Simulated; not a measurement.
Runs of the program on BiS. Symmetry: Pm-3m, No. 221, cubic system. The conventional cell has a = 4.003 Å, b = 4.003 Å, c = 4.003 Å, α = 90.00°, β = 90.00°, γ = 90.00°. Around Bi (site symmetry m-3m) lie 8 S at 3.47 Å. Around S (site symmetry m-3m) lie 8 Bi at 3.47 Å. The cell was built by a generator and needn't be a form met in nature.

| task | level | cell | k mesh | smearing | points for each segment of the path | mesh quality | gap on the mesh (eV) | pressure (GPa) | relaxed volume (Å³/atom) |
| --- | --- | --- | --- | --- | --- | --- | --- | --- | --- |
| single point | PBE | as given | 7 × 7 × 7 | gaussian 0.029 eV | - | not flagged | none | (a) | - |
| relaxation of cell and atoms | B3LYP | relaxed | 4 × 4 × 4 | fermi-dirac 0.05 eV | - | coarse | none | - | 24.08 |
| band structure | HSE06 | as given | 4 × 4 × 4 | fermi-dirac 0.05 eV | 4 | coarse | none | - | - |
| relaxation of cell and atoms | RPBE | relaxed | 7 × 7 × 7 | fermi-dirac 0.05 eV | - | not flagged | none | 0.0 | 23.88 |
| relaxation of cell and atoms | HSE06 | relaxed | 4 × 4 × 4 | fermi-dirac 0.05 eV | - | coarse | none | - | 22.19 |

Alike in all rows: potentials or basis built-in PAW; no spin polarisation; cutoff (eV) 420.

**Question.** Estimate the missing entries.

**Answer.** (a) -10.9.

Caveats: some runs use coarse meshes; spin-orbit coupling is left out, which moves the levels of the heavy elements; the PAW data sets come from PBE, with cores solved anew for the run's functional, which leaves a small shift of forces and pressure (some runs); the volume moved by over 15 % (some runs); the plane-wave basis is chosen anew once the cell has moved, so the energies of steps on either side of that aren't comparable (some runs); the potentials were made for another functional, which shifts forces and pressure (some runs).

A k mesh can miss the band edges, and the runs leave out spin-orbit coupling on Bi.

A gap of «none» marks a metal or a gap under the smearing width.

Not every run made on this cell is shown here.

Wall-clock times with 2 atoms in the input: PBE single point, 0.45 s on 2 threads; RPBE cell relaxation, 5.7 s on 2 threads; HSE06 band structure, 28 s on one NVIDIA H100 GPU, with 2 threads; HSE06 cell relaxation, 42 s on one NVIDIA H100 GPU, with 2 threads; B3LYP cell relaxation, 48 s on one NVIDIA H100 GPU, with 2 threads. They ran on 2 threads of various AMD EPYC, Arm Neoverse and Intel Xeon processors, plus one NVIDIA H100 GPU for 3 of the runs. Each time covers all that its run computed. The hosts were shared, so the times are rough. The program was a development build.
